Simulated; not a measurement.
# SiGe3C4: what a guessed cell relaxes into, part 3 of 3

Aim: relax a trial structure of SiGe3C4 and see where it ends.

DFT PBE, scalar-relativistic, plane waves, PAW. Earlier steps stand in the parts before.

### Step 4. Relaxation on the finer mesh

The end of the coarse run is made exact in the group found at a tolerance of 0.06 Å and reduced to its primitive cell.

Contents of input.yaml:

```yaml
crystal:
  lattice:
    - [3.2105407303, 0.0, 0.0]
    - [-1.6052703652, 2.7804098324, 0.0]
    - [0.0, 0.0, 10.5601612356]
  atoms:
    - { symbol: Si, position: [0.3333333333, 0.6666666667, 0.5033304284] }
    - { symbol: Ge, position: [0.3333333333, 0.6666666667, 0.0021605883] }
    - { symbol: Ge, position: [0.6666666667, 0.3333333333, 0.2560694781] }
    - { symbol: Ge, position: [0.6666666667, 0.3333333333, 0.748603277] }
    - { symbol: C, position: [0.3333333333, 0.6666666667, 0.1915989298] }
    - { symbol: C, position: [0.3333333333, 0.6666666667, 0.6832865545] }
    - { symbol: C, position: [0.6666666667, 0.3333333333, 0.4469898928] }
    - { symbol: C, position: [0.6666666667, 0.3333333333, 0.9379608511] }
basis:
  ecutwfc: 420
kpoints:
  mp_grid: { grid: [12, 12, 4] }
hamiltonian:
  xc: pbe
scf:
  occupations: { method: gaussian, width: 0.02 }
output:
  forces: true
  stress: true
  eigenvalues: true
relax:
  adjacent_minimum: "off"
  f_tol: 0.01
  max_steps: 80
  cell: { stress_tol: 0.05 }
```

Command:

```console
> dft run input.yaml --threads 1 --pin off --max-ram 2560MiB --backend cpu --events-out ev --progress --plain --runs-dir out
```

Standard output:

```text
Warning: RAYON_NUM_THREADS=1 ignored (pool sized by the plan → 1); use --threads N
Engine: dft, aarch64-unknown-linux-gnu
Pseudopotentials: kind: paw
Pseudopotential: Si, paw, valence charge 4, recommended cutoff 420 eV (normal), Si.paw
Pseudopotential: Ge, paw, valence charge 14, recommended cutoff 420 eV (normal), Ge.paw
Pseudopotential: C, paw, valence charge 4, recommended cutoff 420 eV (normal), C.paw
Functional definition: PBE
  parameter kappa = 0.804
  parameter beta = 0.06672455060314922
  exchange = pbe_x(kappa = kappa, mu = beta*pi^2/3)
  correlation = pbe_c(beta = beta)
Crystal: 8 atoms, lattice volume = 94.267 Å³
Basis set: ecut = 420 eV, 1871 PW (Γ), exchange–correlation on 48×48×144 points (8 copies of the dense FFT grid, shifted against one another)
Bands: 39, of which v1, the nominal top of the filled ones, is band 31 counted from 1 (30 counted from 0)
Symmetry: 6 space group operations
Space group: P3m1 (ITA 156), of the structure as read, at distance tolerance 4.6e-5 Å
k-points: 69 of 576 (time reversal used)
Non-local potential: Si, projectors of the file, l = 0: 2, l = 1: 2, l = 2: 2
Non-local potential: Ge, projectors of the file, l = 0: 2, l = 1: 2, l = 2: 3, l = 3: 1
Non-local potential: C, projectors of the file, l = 0: 2, l = 1: 2, l = 2: 1
PAW form: soft (Blöchl's): semilocal exchange-correlation on the pseudo side does not see the compensation charge
PAW one-centre angular grid: Si, 110 points (default); XC on 64 Gauss nodes
PAW one-centre angular grid: Ge, 590 points (default); XC on 64 Gauss nodes
PAW one-centre angular grid: C, 110 points (default); XC on 64 Gauss nodes
Initial density: superposition of atomic densities (neutral atoms: chi_scale 0, normalization atom), corrected by the library's trained network
Initial wavefunctions: pseudopotential atomic-orbital guess
Functional: x = pbe(κ = 0.804, μ = 0.2195149727645171), c = pbe(β = 0.06672455060314922)
SCF iter   1: F=—  HF=-14522.156275 eV  |F-HF|=—  |Δ(HF+E_count)|=         —  Δρ=3.20e-3  dr2=3.26e-2  ethr=1.77e-3  ⟨swp⟩=6.2  Hψ=10994  notcnv=0
preconditioner: auto → Resta (q_TF=auto, 2.544 Å⁻¹)  ε∞=3.3  [insulator: Δε(μ)=2.280 eV  Ē_g=20.019 eV  σ=0.020 eV  W_gap=1.00  n_scr=26 (ndim 8)  ℏωp=30.1 eV  f_vac=0.000  D(μ)=0.00/eV (n_scr^D=0)  ε∞_Penn≈3.3]
SCF iter   2: F=—  HF=-14522.149843 eV  |F-HF|=—  |Δ(HF+E_count)|=   6.43e-3  Δρ=1.55e-3  dr2=1.70e-3  ethr=5.26e-5  ⟨swp⟩=3.7  Hψ=5739  notcnv=0  defer=181
SCF iter   3: F=—  HF=-14522.149464 eV  |F-HF|=—  |Δ(HF+E_count)|=   3.79e-4  Δρ=6.63e-4  dr2=3.91e-4  ethr=2.74e-6  ⟨swp⟩=2.0  Hψ=4643  notcnv=0  defer=181
SCF iter   4: F=—  HF=-14522.149479 eV  |F-HF|=—  |Δ(HF+E_count)|=   1.59e-5  Δρ=2.72e-4  dr2=7.57e-5  ethr=6.31e-7  ⟨swp⟩=2.7  Hψ=3577  notcnv=0  defer=181
SCF iter   5: F=—  HF=-14522.149489 eV  |F-HF|=—  |Δ(HF+E_count)|=   9.61e-6  Δρ=7.03e-5  dr2=4.75e-6  ethr=1.22e-7  ⟨swp⟩=2.0  Hψ=4319  notcnv=0  defer=181
SCF iter   6: F=—  HF=-14522.149490 eV  |F-HF|=—  |Δ(HF+E_count)|=   9.53e-7  Δρ=2.23e-5  dr2=3.90e-7  ethr=7.66e-9  ⟨swp⟩=2.0  Hψ=4551  notcnv=0  defer=181
SCF iter   7: F=-14522.149490 eV  HF=-14522.149490 eV  |F-HF|=1.44e-9  |Δ(HF+E_count)|=   3.35e-7  Δρ=5.41e-6  dr2=3.51e-8  ethr=1.61e-10  ⟨swp⟩=9.0  Hψ=11821  notcnv=0
SCF 1 converged in 7 iterations: F = -14522.149490 eV  dr2 = 3.51e-8
relax step   1: F+E_penalty+E_count = -14522.14949032 eV  Δ(F+E_penalty+E_count) = +0.000e0 eV  max|allowed force component| = 2.467e-2 eV/Å  Δτ_max = 0.0000 Å  P = -0.173 GPa  Ω = 94.267 Å³  (7 SCF iters, dr2 threshold 1.00e-7 eV, accepted)
Crystal: 8 atoms, lattice volume = 94.209 Å³
Initial density: handed on by an earlier stage of this run
Initial wavefunctions: those handed on with the density
iter 1 solved again at ethr=6.22e-8 eV; its pass at ethr=3.10e-3 eV (dr2=3.86e-5 eV) is discarded
SCF iter   1: F=—  HF=-14522.149655 eV  |F-HF|=—  |Δ(HF+E_count)|=         —  Δρ=2.19e-4  dr2=4.16e-5  ethr=6.22e-8  ⟨swp⟩=2.0  Hψ=12401  notcnv=0
preconditioner: auto → Resta (q_TF=auto, 2.545 Å⁻¹)  ε∞=3.3  [insulator: Δε(μ)=2.229 eV  Ē_g=20.002 eV  σ=0.020 eV  W_gap=1.00  n_scr=26 (ndim 8)  ℏωp=30.1 eV  f_vac=0.000  D(μ)=0.00/eV (n_scr^D=0)  ε∞_Penn≈3.3]
SCF iter   2: F=—  HF=-14522.149648 eV  |F-HF|=—  |Δ(HF+E_count)|=   6.58e-6  Δρ=1.01e-4  dr2=7.38e-6  ethr=6.22e-8  ⟨swp⟩=2.0  Hψ=3498  notcnv=0
SCF iter   3: F=—  HF=-14522.149647 eV  |F-HF|=—  |Δ(HF+E_count)|=   1.58e-6  Δρ=2.92e-5  dr2=7.26e-7  ethr=1.19e-8  ⟨swp⟩=2.7  Hψ=3845  notcnv=0
SCF iter   4: F=-14522.149647 eV  HF=-14522.149647 eV  |F-HF|=6.74e-8  |Δ(HF+E_count)|=   8.09e-8  Δρ=7.71e-6  dr2=5.41e-8  ethr=2.75e-10  ⟨swp⟩=5.2  Hψ=10072  notcnv=0
SCF 2 converged in 4 iterations: F = -14522.149647 eV  dr2 = 5.41e-8
relax step   2: F+E_penalty+E_count = -14522.14964664 eV  Δ(F+E_penalty+E_count) = -1.563e-4 eV  max|allowed force component| = 9.576e-3 eV/Å  Δτ_max = 0.0014 Å  P = -0.062 GPa  Ω = 94.209 Å³  energy of the carried Pulay correction = +9.547e-5 eV  (4 SCF iters, dr2 threshold 1.71e-7 eV, accepted)
Crystal: 8 atoms, lattice volume = 94.197 Å³
iter 1 solved again at ethr=7.31e-9 eV; its pass at ethr=3.10e-3 eV (dr2=4.53e-6 eV) is discarded
SCF iter   1: F=—  HF=-14522.149702 eV  |F-HF|=—  |Δ(HF+E_count)|=         —  Δρ=8.24e-5  dr2=5.11e-6  ethr=7.31e-9  ⟨swp⟩=2.0  Hψ=12205  notcnv=0
preconditioner: auto → Resta (q_TF=auto, 2.545 Å⁻¹)  ε∞=3.3  [insulator: Δε(μ)=2.230 eV  Ē_g=20.004 eV  σ=0.020 eV  W_gap=1.00  n_scr=26 (ndim 8)  ℏωp=30.1 eV  f_vac=0.000  D(μ)=0.00/eV (n_scr^D=0)  ε∞_Penn≈3.3]
SCF iter   2: F=—  HF=-14522.149706 eV  |F-HF|=—  |Δ(HF+E_count)|=   3.17e-6  Δρ=4.03e-5  dr2=1.01e-6  ethr=7.31e-9  ⟨swp⟩=2.0  Hψ=3480  notcnv=0
SCF iter   3: F=—  HF=-14522.149705 eV  |F-HF|=—  |Δ(HF+E_count)|=   2.25e-7  Δρ=1.07e-5  dr2=1.08e-7  ethr=1.63e-9  ⟨swp⟩=2.2  Hψ=3440  notcnv=0
SCF iter   4: F=-14522.149705 eV  HF=-14522.149705 eV  |F-HF|=2.97e-9  |Δ(HF+E_count)|=   1.50e-8  Δρ=2.38e-6  dr2=7.49e-9  ethr=1.71e-10  ⟨swp⟩=4.2  Hψ=8484  notcnv=0
SCF 3 converged in 4 iterations: F = -14522.149705 eV  dr2 = 7.49e-9
relax step   3: F+E_penalty+E_count = -14522.14970528 eV  Δ(F+E_penalty+E_count) = -5.863e-5 eV  max|allowed force component| = 3.142e-3 eV/Å  Δτ_max = 0.0005 Å  P = -0.037 GPa  Ω = 94.197 Å³  energy of the carried Pulay correction = +1.158e-4 eV  (4 SCF iters, dr2 threshold 1.06e-7 eV, accepted)
Initial wavefunctions: pseudopotential atomic-orbital guess (no wavefunctions were taken with the density)
iter 1 solved again at ethr=5.15e-7 eV; its pass at ethr=3.10e-3 eV (dr2=3.19e-4 eV) is discarded
SCF iter   1: F=—  HF=-14522.149599 eV  |F-HF|=—  |Δ(HF+E_count)|=         —  Δρ=6.13e-6  dr2=2.90e-8  ethr=5.15e-7  ⟨swp⟩=2.4  Hψ=16806  notcnv=0
eigensolver tolerance schedule: the retry pair's looser diagonalisation over-reported the residual by 11011.32 of it (diagonalisation noise at an unbounded share of the residual, at the tolerance the schedule requests for it); recorded, not acted on — ethr = c·dr2/N_el stays at c = 1.0e-1
SCF iter   2: F=—  HF=-14522.149604 eV  |F-HF|=—  |Δ(HF+E_count)|=   5.51e-6  Δρ=3.20e-6  dr2=1.19e-8  ethr=4.67e-11  ⟨swp⟩=3.2  Hψ=5829  notcnv=0
SCF iter   3: F=—  HF=-14522.149604 eV  |F-HF|=—  |Δ(HF+E_count)|=  8.66e-10  Δρ=2.06e-6  dr2=2.85e-9  ethr=1.91e-11  ⟨swp⟩=1.9  Hψ=2820  notcnv=0
SCF iter   4: F=—  HF=-14522.149604 eV  |F-HF|=—  |Δ(HF+E_count)|=   1.10e-9  Δρ=5.85e-7  dr2=3.25e-10  ethr=4.59e-12  ⟨swp⟩=2.0  Hψ=3770  notcnv=0
SCF iter   5: F=—  HF=-14522.149604 eV  |F-HF|=—  |Δ(HF+E_count)|=  1.09e-11  Δρ=3.69e-7  dr2=1.77e-10  ethr=1.00e-12  ⟨swp⟩=4.0  Hψ=8355  notcnv=0
SCF iter   6: F=-14522.149604 eV  HF=-14522.149604 eV  |F-HF|=2.91e-11  |Δ(HF+E_count)|=  1.09e-11  Δρ=2.19e-7  dr2=4.19e-11  ethr=1.00e-12  ⟨swp⟩=3.0  Hψ=8455  notcnv=0
SCF 4 converged in 6 iterations: F = -14522.149604 eV  dr2 = 4.19e-11
relax step   4: F+E_penalty+E_count = -14522.14960410 eV  Δ(F+E_penalty+E_count) = +1.012e-4 eV  max|allowed force component| = 3.180e-3 eV/Å  Δτ_max = 0.0000 Å  P = -0.039 GPa  Ω = 94.197 Å³  stress off target by 4.64e-2 GPa  SCF on the basis re-selected at this cell (its energy is not comparable with the rows above)  (6 SCF iters)
basis re-selected at this cell: Δ(F+E_penalty+E_count) = +1.012e-4 eV, ΔP = -0.002 GPa vs the last step (what re-selecting the basis moved, of the pressure what is left beyond the Pulay correction that the steps carried, after the strain that the cell walked since its last selection, with what the two solves' SCF thresholds leave and, on support functions, any second-order correction that the steps lacked; it is no measure of the basis error at this ecutwfc). This SCF's stress stands 4.64e-2 GPa from its target on what of the cell is left free (relax.cell.stress_tol is 5.00e-2 GPa) and its largest allowed force component is 3.18e-3 eV/Å (relax.f_tol is 1.00e-2 eV/Å): within both
SCF converged after 6 iterations
Free energy (F): -14522.149604 eV
Harris-Foulkes:  -14522.149604 eV  (|F-HF|=2.91e-11)
Internal energy: -14522.149604 eV  (E = F + TS)
E sigma→0 (E₀):  -14522.149604 eV
Fermi energy:    11.856091 eV
--- Per-component energies (eV) ---
  E_band       = -260.580813
  E_kinetic    = 736.261108
  E_local      = -8027.540870  (includes V_loc(G=0)·N_el)
  E_nonlocal   = 1395.854800
  E_hartree    = 3548.795773
  E_xc         = -476.105125
  E_vxc        = -482.117834  (∫ρ·V_xc dr)
  E_paw        = -6976.594884  (= ΣΔE_a)
  E_vpaw       = -980.629995  (= ΣTr[D̂ρ^β])
  E_aug_tail   = 0.000587  (compensation charges beyond the density's cutoff)
  E_ewald      = -4722.820993
  E_smearing   = -0.000000  (= −TS)
  E_closure    = 0.000000  (closes the sum)
  Σ components = -14522.149604   (vs F -14522.149604, Δ=0.00e0)
--- Forces (eV/Å), atoms counted from 1 ---
  atom   1  Si    -0.00000000    -0.00000000     0.00019635
  atom   2  Ge    -0.00000000    -0.00000000    -0.00270006
  atom   3  Ge     0.00000000     0.00000000    -0.00104637
  atom   4  Ge     0.00000000     0.00000000    -0.00207302
  atom   5  C     -0.00000000    -0.00000000     0.00318063
  atom   6  C     -0.00000000    -0.00000000     0.00025731
  atom   7  C      0.00000000     0.00000000     0.00024182
  atom   8  C      0.00000000     0.00000000     0.00194759
  max |Σ_I F_I| component: 4.25e-6 eV/Å
--- Stress (GPa, compression-positive) ---
       -0.034893       0.000000       0.000000
        0.000000      -0.034893      -0.000000
        0.000000      -0.000000      -0.046408
  P = ⅓ Tr σ = -0.0387 GPa (-0.387 kbar)
--- Band table (eV; the first three rows and the last of 69) ---
  k-point 0: bands = ["-13.5069", "-13.4884", "-13.4884", "-13.4849", "-13.4782", "-13.4666", "-13.4666", "-13.4577", "-13.4577", "-13.4156", "-13.4156", "-13.3918", "-13.3918", "-13.3781", "-13.3781", "-4.8654", "-3.8222", "-3.6270", "-1.4621", "1.8560", "5.8687", "6.1524", "9.1070", "9.1070", "9.7982", "9.7982", "10.0226", "10.0226", "10.4906", "10.7413", "10.7413", "13.8838", "14.4875", "14.8862", "15.0453", "16.5242", "16.5242", "17.2865", "17.3450"]
  k-point 1: bands = ["-13.5069", "-13.4884", "-13.4884", "-13.4850", "-13.4782", "-13.4666", "-13.4666", "-13.4577", "-13.4577", "-13.4156", "-13.4156", "-13.3918", "-13.3918", "-13.3781", "-13.3781", "-4.7968", "-4.2148", "-3.1201", "-1.7666", "2.2887", "4.5977", "7.4628", "9.1332", "9.1332", "9.6509", "9.6509", "9.9971", "10.2023", "10.2023", "10.6816", "10.6816", "13.9519", "14.4449", "14.9245", "15.4225", "16.5569", "16.5569", "17.0377", "17.1194"]
  k-point 2: bands = ["-13.5069", "-13.4884", "-13.4884", "-13.4850", "-13.4782", "-13.4666", "-13.4666", "-13.4577", "-13.4577", "-13.4156", "-13.4156", "-13.3918", "-13.3918", "-13.3781", "-13.3781", "-4.6448", "-4.5029", "-2.5744", "-2.2814", "3.1896", "3.4338", "8.7245", "8.9792", "9.1665", "9.1665", "9.5510", "9.5510", "10.3714", "10.3714", "10.5783", "10.5783", "14.0909", "14.2137", "15.3060", "15.6709", "16.6035", "16.6035", "16.6816", "16.9708"]
  k-point 68: bands = ["-13.5114", "-13.4913", "-13.4712", "-13.4686", "-13.4586", "-13.4441", "-13.4318", "-13.4244", "-13.4165", "-13.4159", "-13.4128", "-13.3920", "-13.3917", "-13.3898", "-13.3838", "-0.4722", "-0.3300", "-0.3137", "-0.2866", "2.6499", "2.7034", "2.7576", "3.3912", "4.3845", "4.4805", "6.2631", "6.3037", "7.5182", "7.5336", "7.6319", "7.7801", "14.1803", "14.4638", "15.9833", "16.0191", "16.1846", "16.8457", "18.1198", "18.5429"]
--- Relaxed structure (3 steps of the walk, 3 accepted, 1 SCFs on fresh bases) ---
  F+E_penalty+E_count = -14522.14960410 eV   max|allowed force component| = 3.180e-3 eV/Å   (the final SCF, on the basis selected at the relaxed cell)
  cell:  # Å, volume = 94.1968 Å³
    - [3.2089682278421874, 2.8853314392515078e-11, -2.9717683242119395e-20]
    - [-1.6044841139460815, 2.779048005234038, 1.485884162129079e-20]
    - [-9.774787269298303e-20, -5.9584128079267556e-33, 10.562692231945073]
  atoms:
    - { symbol: Si, position: [0.3333333333333333, 0.6666666666666666, 0.5034200453139483] }
    - { symbol: Ge, position: [0.3333333333333333, 0.6666666666666666, 0.002167612194417896] }
    - { symbol: Ge, position: [0.6666666666666666, 0.3333333333333333, 0.2560762274110895] }
    - { symbol: Ge, position: [0.6666666666666666, 0.3333333333333333, 0.7486503939794504] }
    - { symbol: C, position: [0.3333333333333333, 0.6666666666666666, 0.1915497825455385] }
    - { symbol: C, position: [0.3333333333333333, 0.6666666666666666, 0.6832959059896843] }
    - { symbol: C, position: [0.6666666666666666, 0.3333333333333333, 0.44691419619479683] }
    - { symbol: C, position: [0.6666666666666666, 0.3333333333333333, 0.9379258363710742] }
```

Wall time 84 s (1 thread of Arm Neoverse V2, shared host); peak memory 0.47 GiB.

Step by step:

| step | E - E(step 1) (eV/cell) | largest force component (eV/Å) | pressure (GPa) | volume (Å³) |
| --- | --- | --- | --- | --- |
| 1 | 0.0000 | 0.0247 | -0.17 | 94.27 |
| 2 | -0.0002 | 0.0096 | -0.06 | 94.21 |
| 3 | -0.0002 | 0.0031 | -0.04 | 94.20 |
| 4 | -0.0001 | 0.0032 | -0.04 | 94.20 |

Step 1 is the start. Step 4 repeats the geometry before it on a plane-wave basis chosen anew for that cell, so its energy need not be comparable with the rows above.

|  | before | after | change |
| --- | --- | --- | --- |
| a (Å) | 3.211 | 3.209 | 0.0 % |
| b (Å) | 3.211 | 3.209 | 0.0 % |
| c (Å) | 10.560 | 10.563 | 0.0 % |
| volume (Å³/atom) | 11.78 | 11.77 | -0.1 % |
| shortest distance (Å) | 1.900 | 1.900 | 0.0 % |
| space group (0.01 Å) | P3m1 | P3m1 | same |

Forces and stress were held to the start's 6 operations: a distortion of lower symmetry was not tested.

### Step 5. Changing settings: structure, mp_grid.grid [10, 10, 3], spin_polarized true

Contents of input.yaml:

```yaml
crystal:
  lattice:
    - [3.2089682278, 0.0, 0.0]
    - [-1.6044841139, 2.7790480052, 0.0]
    - [0.0, 0.0, 10.5626922319]
  atoms:
    - { symbol: Si, position: [0.3333333333, 0.6666666667, 0.5034200453] }
    - { symbol: Ge, position: [0.3333333333, 0.6666666667, 0.0021676122] }
    - { symbol: Ge, position: [0.6666666667, 0.3333333333, 0.2560762274] }
    - { symbol: Ge, position: [0.6666666667, 0.3333333333, 0.748650394] }
    - { symbol: C, position: [0.3333333333, 0.6666666667, 0.1915497825] }
    - { symbol: C, position: [0.3333333333, 0.6666666667, 0.683295906] }
    - { symbol: C, position: [0.6666666667, 0.3333333333, 0.4469141962] }
    - { symbol: C, position: [0.6666666667, 0.3333333333, 0.9379258364] }
basis:
  ecutwfc: 420
kpoints:
  mp_grid: { grid: [10, 10, 3] }
hamiltonian:
  xc: pbe
scf:
  occupations: { method: gaussian, width: 0.02 }
output:
  forces: true
  eigenvalues: true
  stress: true
magnetization:
  spin_polarized: true
```

Command:

```console
> dft run input.yaml --threads 1 --pin off --max-ram 2560MiB --backend cpu --events-out ev --progress --plain --runs-dir out
```

Standard output, cut to the lines that bear on the results:

```text
Warning: RAYON_NUM_THREADS=1 ignored (pool sized by the plan → 1); use --threads N
[...]
[... 5 set-up lines as earlier in the session ...]
[...]
Crystal: 8 atoms, lattice volume = 94.197 Å³
[...]
  atom   5  C     -0.00000000     0.00000000     0.00326219
  atom   6  C     -0.00000000     0.00000000     0.00027058
  atom   7  C      0.00000000    -0.00000000     0.00029827
  atom   8  C      0.00000000    -0.00000000     0.00203107
[...]
--- Stress (GPa, compression-positive) ---
       -0.034665      -0.000000      -0.000000
       -0.000000      -0.034665       0.000000
       -0.000000       0.000000      -0.047823
  P = ⅓ Tr σ = -0.0391 GPa (-0.391 kbar)
--- Band table (eV; the first three rows and the last of 72) ---
[...]
```

Run time: 19 s. Hardware: 1 thread of Arm Neoverse V2, shared host; peak memory 0.44 GiB.

```
    run     ending  energy change  pressure (GPa)  gap (eV)  force (eV/Å)  cycles  time
 step 4  converged              0             0.0      2.23          0.00       -  84 s
variant  converged   0.0 meV/atom             0.0      2.24          0.00      12  19 s
```


### Step 6. Summary of results

The summary covers parts 1 to 3. Changes of volume or cell count from the first structure of part 1.

```
                              quantity                                                                        value
symmetry at the end (tolerance 0.02 Å)                                                   space group P3m1 (No. 156)
                     conventional cell  a = 3.209 Å, b = 3.209 Å, c = 10.563 Å, α = 90.00°, β = 90.00°, γ = 120.00°
                                volume                                                                11.77 Å³/atom
              energy over the elements                                                                +0.30 eV/atom
                       gap on the mesh                                                                      2.23 eV
```

What this shows: The space group P3m1 (No. 156) is kept, and the volume per atom shrinks by 24.2 % from the first guess. The formation energy is positive, so the separate elements lie lower. No finished test with a distortion of lower symmetry is shown, so the end may be a saddle point.
